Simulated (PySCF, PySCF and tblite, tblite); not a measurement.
**GaMe2(k2-BH4) (C2H10BGa): a path driven as a shift of bonds, and NMR exchange**

How fast is a shift of bonds in GaMe2(k2-BH4) (C2H10BGa), and when do the exchanging lines merge?

Computed with tblite 0.8.0 (tight binding) and PySCF 2.14.0 (DFT, with response routines of our own); each step states its level. Atoms count from 0 throughout.

### 1 The starting structure

14 atoms, charge 0, multiplicity 1; geometry from: force field or distance geometry start.

Bonds of the start (Å): B9–H10 1.17, B9–H11 1.18, B9–H12 1.28, B9–H13 1.29, C1–H2 1.11, C1–H3 1.09, C1–H4 1.11, C5–H6 1.10, C5–H7 1.09, C5–H8 1.10, Ga0–B9 2.36, Ga0–C1 2.03, Ga0–C5 2.02, Ga0–H12 1.90, Ga0–H13 1.89.

### 2 GFN2-xTB relaxation, start minimum

The job: settings as JSON, then the geometry in Å.

```
{"job": {"xc": "GFN2-xTB", "basis": "xTB", "kind": "relax"}, "charge": 0, "multiplicity": 1}
Ga     0.198300    -0.168200     0.131500
C     -0.358100    -0.646000     2.021800
H     -0.293400    -1.732000     2.215800
H     -1.382800    -0.313800     2.198900
H      0.288100    -0.163900     2.778300
C      1.804000    -0.637300    -1.007200
H      1.654300    -0.264400    -2.026900
H      1.979300    -1.712600    -1.049400
H      2.730000    -0.185200    -0.614200
B     -1.373200     1.204800    -0.965400
H     -2.356900     1.538200    -0.416100
H     -1.164600     1.564000    -2.070900
H     -1.352200    -0.074700    -0.965000
H     -0.373300     1.590600    -0.253200
```

Run with:

```sh
OMP_NUM_THREADS=1 python ens_run.py task.json out
```

This one command runs the whole study; its stages follow in the order run.

Log:

```text
step      E/eV     max force
  0    -320.02890    0.539
  1    -320.03526    0.124
  2    -320.03613    0.063
  3    -320.03651    0.055
  4    -320.03683    0.039
  5    -320.03696    0.026
  6    -320.03700    0.016
  7    -320.03702    0.011
  8    -320.03704    0.011
  9    -320.03705    0.011
 10    -320.03706    0.013
 11    -320.03707    0.009
 12    -320.03708    0.008
 13    -320.03709    0.008
 14    -320.03710    0.007
 15    -320.03710    0.009
 16    -320.03712    0.011
 17    -320.03713    0.013
 18    -320.03714    0.013
 19    -320.03716    0.012
 20    -320.03717    0.009
 21    -320.03718    0.008
 22    -320.03719    0.009
 23    -320.03721    0.016
 24    -320.03724    0.023
 25    -320.03727    0.022
 26    -320.03730    0.012
 27    -320.03731    0.009
 28    -320.03732    0.008
 29    -320.03733    0.013
 30    -320.03735    0.012
 31    -320.03736    0.009
 32    -320.03737    0.010
 33    -320.03739    0.010
 34    -320.03740    0.017
 35    -320.03743    0.019
 36    -320.03746    0.014
 37    -320.03749    0.015
 38    -320.03751    0.014
 39    -320.03754    0.017
 40    -320.03756    0.018
 41    -320.03759    0.013
 42    -320.03761    0.015
 43    -320.03763    0.016
 44    -320.03766    0.016
 45    -320.03770    0.015
 46    -320.03774    0.016
 47    -320.03777    0.016
 48    -320.03780    0.013
 49    -320.03782    0.012
 50    -320.03784    0.010
 51    -320.03785    0.009
 52    -320.03787    0.011
 53    -320.03788    0.011
 54    -320.03789    0.008
 55    -320.03790    0.007
 56    -320.03791    0.010
 57    -320.03792    0.011
 58    -320.03793    0.009
 59    -320.03794    0.010
 60    -320.03796    0.010
 61    -320.03798    0.013
 62    -320.03799    0.013
 63    -320.03801    0.008
 64    -320.03802    0.008
 65    -320.03802    0.009
 66    -320.03804    0.012
 67    -320.03805    0.011
 68    -320.03806    0.008
 69    -320.03807    0.007
 70    -320.03808    0.012
 71    -320.03809    0.016
 72    -320.03811    0.014
 73    -320.03811    0.007
 74    -320.03812    0.005
 75    -320.03812    0.006
 76    -320.03812    0.007
 77    -320.03813    0.008
 78    -320.03813    0.007
 79    -320.03814    0.007
 80    -320.03815    0.009
 81    -320.03815    0.011
 82    -320.03816    0.009
 83    -320.03817    0.005
 84    -320.03817    0.004
 85    -320.03817    0.004
 86    -320.03817    0.003
 87    -320.03817    0.002
```

Relaxing gained 0.009 eV and moved the atoms by 0.09 Å on average (rms).

### 3 Relaxed scan, to the middle

The job: settings as JSON, then the geometry in Å.

```
{"job": {"xc": "GFN2-xTB", "basis": "xTB", "coordinate": [["d", [12, 0], 1], ["d", [10, 0], -1]], "kind": "drive"}, "charge": 0, "multiplicity": 1}
Ga     0.188473    -0.158229     0.132434
C     -0.339848    -0.635623     2.037422
H     -0.416903    -1.717832     2.179022
H     -1.313559    -0.191648     2.266039
H      0.384996    -0.259820     2.765828
C      1.818795    -0.616488    -0.993439
H      1.719207    -0.155947    -1.981120
H      1.924901    -1.696866    -1.130560
H      2.744029    -0.250438    -0.538374
B     -1.389524     1.176341    -0.985514
H     -2.379767     1.503893    -0.435679
H     -1.189247     1.518445    -2.095973
H     -1.348505    -0.105807    -0.967097
H     -0.403705     1.589547    -0.275156
```

Log:

```text
point  coordinate     E/eV
  0     -1.073     -320.03115
  1     -0.921     -320.02099
  2     -0.770     -320.00470
  3     -0.620     -319.98106
  4     -0.467     -319.95760
  5     -0.316     -319.92832
  6     -0.160     -319.90640
  7     -0.001     -319.89920
```

The highest point is number 7, 3.0 kcal/mol above the first.

### 4 Relaxed scan, from the middle, back

The job: settings as JSON, then the geometry in Å.

```
{"job": {"xc": "GFN2-xTB", "basis": "xTB", "coordinate": [["d", [12, 0], 1], ["d", [10, 0], -1]], "kind": "drive"}, "charge": 0, "multiplicity": 1}
Ga     0.244640     0.022789     0.167518
C     -0.272429    -0.494723     2.074932
H     -0.353891    -1.583054     2.160391
H     -1.232541    -0.055325     2.356816
H      0.480066    -0.164236     2.795947
C      1.821698    -0.736671    -0.885749
H      1.758382    -0.458409    -1.940938
H      1.833454    -1.828921    -0.816144
H      2.774921    -0.373233    -0.492807
B     -1.484290     1.098825    -1.143956
H     -2.205301     0.551285    -0.354294
H     -1.872389     2.138088    -1.540288
H     -1.079020     0.354296    -1.996999
H     -0.391479     1.504398    -0.429476
```

Log:

```text
point  coordinate     E/eV
  0     -0.154     -319.90077
  1     -0.314     -319.93004
  2     -0.465     -319.95228
  3     -0.619     -319.98247
  4     -0.769     -320.00301
  5     -0.921     -320.02184
  6     -1.070     -320.03120
  7     -1.221     -320.03681
```

### 5 Relaxed scan, from the middle, on

job is that of step 4.

Log:

```text
point  coordinate     E/eV
  0      0.155     -319.90776
  1      0.311     -319.93007
  2      0.465     -319.95646
  3      0.617     -319.98026
  4      0.769     -320.00261
  5      0.919     -320.01812
  6      1.071     -320.03297
  7      1.219     -320.03410
```

### 6 Nudged elastic band, leg 1

The job: settings as JSON, then the geometry in Å.

```
{"job": {"xc": "GFN2-xTB", "basis": "xTB", "kind": "neb"}, "charge": 0, "multiplicity": 1}
Ga     0.197164    -0.159194     0.127127
C     -0.323174    -0.625813     2.037156
H     -0.417504    -1.706695     2.178759
H     -1.288547    -0.166617     2.271239
H      0.411681    -0.262555     2.761767
C      1.827207    -0.608546    -1.003458
H      1.712036    -0.167936    -1.998547
H      1.953441    -1.688956    -1.121779
H      2.748374    -0.216488    -0.561921
B     -1.403577     1.150037    -0.989395
H     -2.391232     1.470822    -0.430992
H     -1.220222     1.484354    -2.104987
H     -1.347672    -0.131802    -0.961075
H     -0.414353     1.579609    -0.293995
```

Log:

```text
image   E - E0 / eV
  0       0.0000
  1       0.0240
  2       0.0989
  3       0.1391
  4       0.0937
  5       0.0226
  6       0.0000
```

The highest point is number 3, 3.2 kcal/mol above the first.

### 7 Saddle search, leg 1

The job: settings as JSON, then the geometry in Å.

```
{"job": {"xc": "GFN2-xTB", "basis": "xTB", "kind": "saddle"}, "charge": 0, "multiplicity": 1}
Ga     0.238245     0.023815     0.169304
C     -0.275600    -0.489812     2.077651
H     -0.355652    -1.579250     2.153078
H     -1.237553    -0.051914     2.353567
H      0.477237    -0.165169     2.801764
C      1.817080    -0.737343    -0.879942
H      1.752258    -0.455082    -1.933607
H      1.839621    -1.829522    -0.816132
H      2.766215    -0.367235    -0.482485
B     -1.480400     1.098401    -1.136363
H     -2.189182     0.529172    -0.348460
H     -1.902457     2.132405    -1.510739
H     -1.068791     0.373485    -2.001207
H     -0.381019     1.518048    -0.446430
```

Log:

```text
step      E/eV     max force
  0    -319.89906   0.0386
  1    -319.90083   0.1253
  2    -319.90053   0.0378
  3    -319.90151   0.0522
  4    -319.90192   0.0907
  5    -319.90158   0.1629
  6    -319.90259   0.0262
  7    -319.90297   0.0313
  8    -319.90340   0.0231
  9    -319.90391   0.0395
 10    -319.90434   0.0651
 11    -319.90493   0.0275
 12    -319.90521   0.0613
 13    -319.90521   0.0091
 14    -319.90547   0.0241
 15    -319.90532   0.0030
lowest wavenumbers (cm-1): -180.5 -1.8 44.5 109.3 118.0 135.5
```

Point group Cs; 1 imaginary mode, 180i cm⁻¹, carried by H12, H10, H11. Steps downhill from it reached both ends.

### 8 DFT refinement, start: PBE0-D3(BJ)/def2-SVP

The job: settings as JSON, then the geometry in Å.

```
{"job": {"xc": "PBE0", "basis": "def2-SVP", "kind": "refine"}, "charge": 0, "multiplicity": 1}
Ga     0.188473    -0.158229     0.132434
C     -0.339848    -0.635623     2.037422
H     -0.416903    -1.717832     2.179022
H     -1.313559    -0.191648     2.266039
H      0.384996    -0.259820     2.765828
C      1.818795    -0.616488    -0.993439
H      1.719207    -0.155947    -1.981120
H      1.924901    -1.696866    -1.130560
H      2.744029    -0.250438    -0.538374
B     -1.389524     1.176341    -0.985514
H     -2.379767     1.503893    -0.435679
H     -1.189247     1.518445    -2.095973
H     -1.348505    -0.105807    -0.967097
H     -0.403705     1.589547    -0.275156
```

Log:

```text
step      E/eV     max force
  0    -55272.05400   1.3362
  1    -55272.22895   0.4798
  2    -55272.26485   0.1773
  3    -55272.25554   0.2886
  4    -55272.26905   0.0652
  5    -55272.26962   0.0999
  6    -55272.26984   0.0523
  7    -55272.27002   0.0184
  8    -55272.27005   0.0044
```

Wall time 86 s (1 thread of Arm Neoverse V1, shared host); peak memory 0.58 GiB.

Gain 0.216 eV; displacement 0.09 Å root mean square.

**DFT refinement, saddle of leg 1: PBE0-D3(BJ)/def2-SVP**

The job: settings as JSON, then the geometry in Å.

```
{"job": {"xc": "PBE0", "basis": "def2-SVP", "kind": "refine"}, "charge": 0, "multiplicity": 1}
Ga     0.256300     0.037412     0.176933
C     -0.266869    -0.440407     2.091915
H     -0.645402    -1.466522     2.133687
H     -1.055967     0.227137     2.449022
H      0.583496    -0.373877     2.775097
C      1.839001    -0.689520    -0.888867
H      1.928058    -0.164866    -1.844013
H      1.696688    -1.754460    -1.097153
H      2.779628    -0.583029    -0.342907
B     -1.494810     1.006713    -1.138402
H     -2.176596     0.415162    -0.342292
H     -1.974827     1.997907    -1.555167
H     -1.030030     0.281372    -1.978419
H     -0.438669     1.506978    -0.439433
```

Log:

```text
step      E/eV     max force
  0    -55271.58861   1.4898
  1    -55271.77776   0.6076
  2    -55271.86777   0.3783
  3    -55271.90539   0.4324
  4    -55271.91644   0.2808
  5    -55271.91480   0.2700
  6    -55271.91026   0.3833
  7    -55271.91521   0.2232
  8    -55271.91647   0.2702
  9    -55271.91504   0.4132
 10    -55271.91723   0.2220
 11    -55271.91018   0.3959
 12    -55271.91987   0.0971
 13    -55271.91884   0.1681
 14    -55271.92072   0.0693
 15    -55271.92053   0.0623
 16    -55271.91861   0.2236
 17    -55271.92063   0.0191
 18    -55271.92073   0.0431
 19    -55271.92077   0.0195
 20    -55271.92095   0.0085
```

It took 3.5 min on 1 thread of Arm Neoverse V1, shared host; peak memory 0.58 GiB.

Gain 0.332 eV; displacement 0.20 Å root mean square.

### 9 Shieldings, start: B3LYP/pcSseg-1

The job: settings as JSON, then the geometry in Å.

```
{"job": {"kind": "nmr", "xc": "B3LYP", "basis": "pcSseg-1", "pop": false}, "charge": 0, "multiplicity": 1}
Ga     0.159144    -0.134493     0.111697
C     -0.333855    -0.602554     1.946271
H     -0.377211    -1.696131     2.067684
H     -1.313331    -0.180269     2.211126
H      0.416681    -0.221670     2.656232
C      1.734577    -0.584502    -0.957556
H      1.673095    -0.133649    -1.957951
H      1.826114    -1.676203    -1.068933
H      2.651589    -0.225350    -0.465324
B     -1.326166     1.123606    -0.940594
H     -2.340557     1.460741    -0.373375
H     -1.119140     1.471408    -2.081022
H     -1.309345    -0.164859    -0.936435
H     -0.342255     1.563452    -0.233986
```

Log:

```text
coarse grid: 47680 points
cycle   1  E = -2031.6258358166  dE = -5.656e-01  |g| = 1.177e+00  |ddm| = 3.191e+00
cycle   2  E = -2031.5107472221  dE =  1.151e-01  |g| = 1.472e+00  |ddm| = 1.541e+00
cycle   3  E = -2031.7855137363  dE = -2.748e-01  |g| = 8.183e-02  |ddm| = 9.679e-01
cycle   4  E = -2031.7860827274  dE = -5.690e-04  |g| = 3.390e-02  |ddm| = 8.042e-02
cycle   5  E = -2031.7864368842  dE = -3.542e-04  |g| = 2.704e-03  |ddm| = 3.166e-02
cycle   6  E = -2031.7864387867  dE = -1.902e-06  |g| = 5.679e-04  |ddm| = 3.848e-03
final grid: 100640 points
cycle   7  E = -2031.7864182249  dE = -5.306e-08  |g| = 5.812e-04  |ddm| = 2.196e-03
cycle   8  E = -2031.7864181787  dE =  4.620e-08  |g| = 7.964e-04  |ddm| = 1.348e-03
cycle   9  E = -2031.7864183165  dE = -1.378e-07  |g| = 8.963e-05  |ddm| = 6.622e-04
cycle  10  E = -2031.7864183177  dE = -1.177e-09  |g| = 9.566e-06  |ddm| = 6.935e-05
cycle  11  E = -2031.7864183177  dE = -5.002e-12  |g| = 3.029e-06  |ddm| = 9.727e-06
converged SCF energy = -2031.7864183177

GIAO shielding tensors (ppm)
atom      isotropic    diamagn.    paramagn.     s11        s22        s33       span
  0 Ga    1158.289    2641.950   -1483.660    926.478   1187.152   1361.237    434.759
  1 C      183.843     253.085     -69.243    173.421    187.159    190.948     17.527
  2 H       31.303      30.173       1.131     26.711     28.308     38.891     12.180
  3 H       30.895      30.809       0.086     25.731     28.926     38.028     12.297
  4 H       31.308      30.170       1.138     26.739     28.285     38.901     12.162
  5 C      183.842     253.085     -69.243    173.443    187.135    190.948     17.504
  6 H       30.895      30.809       0.086     25.729     28.932     38.024     12.295
  7 H       31.306      30.169       1.137     26.733     28.288     38.898     12.165
  8 H       31.307      30.174       1.133     26.721     28.303     38.898     12.177
  9 B      117.633     195.864     -78.230    102.761    121.845    128.294     25.533
 10 H       28.808      29.871      -1.063     26.715     26.892     32.818      6.104
 11 H       28.809      29.876      -1.067     26.713     26.898     32.817      6.104
 12 H       31.218      33.271      -2.053     27.270     27.735     38.648     11.378
 13 H       31.221      33.274      -2.053     27.276     27.733     38.653     11.377
```

Wall time 13 s (1 thread of Arm Neoverse V1, shared host); peak memory 0.68 GiB.

In short: HOMO -7.96 eV, LUMO -0.79 eV; dipole 2.60 D.

### 10 Shieldings, saddle of leg 1: B3LYP/pcSseg-1

The job: settings as JSON, then the geometry in Å.

```
{"job": {"kind": "nmr", "xc": "B3LYP", "basis": "pcSseg-1", "pop": false}, "charge": 0, "multiplicity": 1}
Ga     0.160766    -0.032251     0.117884
C     -0.278455    -0.387533     1.995870
H     -0.742662    -1.383362     2.083674
H     -0.990444     0.353484     2.385980
H      0.628510    -0.386722     2.619721
C      1.735304    -0.645164    -0.878032
H      1.981772     0.050352    -1.693248
H      1.524463    -1.628764    -1.327920
H      2.607871    -0.757295    -0.217163
B     -1.360559     0.930069    -1.038951
H     -2.002685     0.325502    -0.180495
H     -2.016570     1.784892    -1.582507
H     -0.818503     0.176848    -1.848304
H     -0.428807     1.599944    -0.436511
```

Log:

```text
coarse grid: 47680 points
cycle   1  E = -2031.6073816482  dE = -5.440e-01  |g| = 1.183e+00  |ddm| = 3.180e+00
cycle   2  E = -2031.4947624192  dE =  1.126e-01  |g| = 1.471e+00  |ddm| = 1.570e+00
cycle   3  E = -2031.7709948448  dE = -2.762e-01  |g| = 8.454e-02  |ddm| = 9.863e-01
cycle   4  E = -2031.7716662026  dE = -6.714e-04  |g| = 3.618e-02  |ddm| = 8.994e-02
cycle   5  E = -2031.7720684982  dE = -4.023e-04  |g| = 2.685e-03  |ddm| = 3.390e-02
cycle   6  E = -2031.7720704136  dE = -1.915e-06  |g| = 7.607e-04  |ddm| = 4.206e-03
final grid: 100640 points
cycle   7  E = -2031.7720840549  dE = -4.080e-08  |g| = 8.325e-04  |ddm| = 2.718e-03
cycle   8  E = -2031.7720839596  dE =  9.533e-08  |g| = 1.140e-03  |ddm| = 1.981e-03
cycle   9  E = -2031.7720842478  dE = -2.882e-07  |g| = 1.400e-04  |ddm| = 9.846e-04
cycle  10  E = -2031.7720842506  dE = -2.796e-09  |g| = 9.835e-06  |ddm| = 1.056e-04
cycle  11  E = -2031.7720842506  dE = -1.273e-11  |g| = 2.957e-06  |ddm| = 1.100e-05
converged SCF energy = -2031.7720842506

GIAO shielding tensors (ppm)
atom      isotropic    diamagn.    paramagn.     s11        s22        s33       span
  0 Ga    1192.788    2641.967   -1449.180    865.993   1177.466   1534.904    668.910
  1 C      175.006     253.024     -78.017    161.569    172.095    191.354     29.785
  2 H       30.923      30.308       0.615     27.090     28.192     37.487     10.397
  3 H       31.026      30.663       0.364     26.393     28.836     37.850     11.456
  4 H       31.186      30.375       0.811     26.492     28.556     38.510     12.019
  5 C      175.352     253.021     -77.669    162.644    171.924    191.490     28.846
  6 H       31.007      30.625       0.382     26.435     28.792     37.795     11.360
  7 H       30.980      30.353       0.627     27.124     28.225     37.591     10.467
  8 H       31.201      30.428       0.773     26.415     28.617     38.571     12.155
  9 B      134.877     197.871     -62.994    118.636    122.598    163.399     44.763
 10 H       29.737      31.733      -1.996     25.057     29.029     35.125     10.068
 11 H       28.407      28.454      -0.046     26.132     26.905     32.185      6.053
 12 H       29.724      31.746      -2.022     25.018     29.038     35.116     10.098
 13 H       31.618      32.678      -1.060     27.758     29.293     37.802     10.044
```

Wall time 13 s (1 thread of Arm Neoverse V1, shared host); peak memory 0.71 GiB.

In short: HOMO -7.62 eV, LUMO -0.97 eV; dipole 2.35 D.

### 11 The path in numbers

The job: settings as JSON, then the geometry in Å.

```
{"job": {"charge": 0, "mult": 1, "kind": "path", "motion": "shift", "what": "exchange of bridging and terminal hydrogen", "atoms": [12, 10, 9, 0], "drives": [{"terms": [["d", [12, 0], 1], ["d", [10, 0], -1]], "neg": true, "n": 14}], "study": "path", "level": {"kind": "nmr", "xc": "B3LYP", "basis": "pcSseg-1"}, "fields": [200, 250, 270], "first": 2, "seed": 296, "refine": {"xc": "PBE0", "basis": "def2-SVP"}}, "charge": 0, "multiplicity": 1}
Ga     0.188473    -0.158229     0.132434
C     -0.339848    -0.635623     2.037422
H     -0.416903    -1.717832     2.179022
H     -1.313559    -0.191648     2.266039
H      0.384996    -0.259820     2.765828
C      1.818795    -0.616488    -0.993439
H      1.719207    -0.155947    -1.981120
H      1.924901    -1.696866    -1.130560
H      2.744029    -0.250438    -0.538374
B     -1.389524     1.176341    -0.985514
H     -2.379767     1.503893    -0.435679
H     -1.189247     1.518445    -2.095973
H     -1.348505    -0.105807    -0.967097
H     -0.403705     1.589547    -0.275156
```

Log:

```text
stationary points (kcal/mol above the start)
  n  kind          group   xTB      DFT    lowest mode
  0  minimum      C2v      0.00     0.00      60.0
  1  saddle       Cs       3.06     8.92    -180.5
  2  minimum      C2v      0.00     0.00      61.3

GFN2-xTB energies: T/K, barrier G, reaction G (kcal/mol), k forward, k back (1/s)
 150.00     2.69     0.01   1.52e+09   1.58e+09
 200.00     2.62     0.01   2.26e+10   2.35e+10
 250.00     2.58     0.02   1.17e+11    1.2e+11
 298.15     2.54     0.02   3.39e+11   3.49e+11
 350.00     2.52     0.02   7.76e+11   7.95e+11
 400.00     2.51     0.02   1.41e+12   1.45e+12
 500.00     2.52     0.02   3.31e+12   3.37e+12

PBE0-D3(BJ)/def2-SVP energies: T/K, barrier G, reaction G (kcal/mol), k forward, k back (1/s)
 150.00     7.68     0.01       82.1       85.7
 200.00     7.61     0.01   8.04e+04   8.32e+04
 250.00     7.56     0.01   5.09e+06   5.25e+06
 298.15     7.53     0.02   7.49e+07    7.7e+07
 350.00     7.51     0.02   5.97e+08   6.11e+08
 400.00     7.50     0.02   2.66e+09   2.72e+09
 500.00     7.51     0.02   2.19e+10   2.23e+10

B3LYP/pcSseg-1 + D3(BJ) energies: T/K, barrier G, reaction G (kcal/mol), k forward, k back (1/s)
 150.00     8.55     0.01       4.41        4.6
 200.00     8.48     0.01   8.97e+03   9.28e+03
 250.00     8.44     0.01   8.81e+05   9.08e+05
 298.15     8.40     0.02   1.72e+07   1.77e+07
 350.00     8.38     0.02    1.7e+08   1.75e+08
 400.00     8.37     0.02    8.9e+08   9.09e+08
 500.00     8.38     0.02   9.09e+09   9.25e+09
```

Barriers by level (kcal/mol; entropies in cal/(mol K)). Zero-point and thermal terms come from xTB in every row. ΔG‡ leaves symmetry out; the rate counts equivalent paths (a factor of 4); effective ΔG‡, where given, is the barrier that would give that rate by Eyring's equation alone:

```csv
level,ΔE‡,with zero-point,ΔH‡,ΔS‡,ΔG‡ (298 K),ΔE of reaction,k at 298 K (1/s),effective ΔG‡
GFN2-xTB,3.06,2.91,2.60,0.2,2.54,0.00,3.4e+11,1.72
PBE0-D3(BJ)/def2-SVP,8.05,7.89,7.58,0.2,7.53,0.00,7.5e+07,6.71
B3LYP/pcSseg-1 + D3(BJ),8.92,8.77,8.45,0.2,8.40,0.00,1.7e+07,7.58
```

Sites that the driver pairs across this motion, and where their lines would merge (no couplings; faster rotations or exchange between molecules can average them sooner):

```csv
nucleus,sites: shielding (ppm),proton frequency (MHz),spread (Hz),coalescence (K),lines at 298 K
1H,"H10, H11: 28.81; H12, H13: 31.22",200,482,188,1
1H,"H10, H11: 28.81; H12, H13: 31.22",250,603,190,1
1H,"H10, H11: 28.81; H12, H13: 31.22",270,651,191,1
```

[end of part 1 of 2]
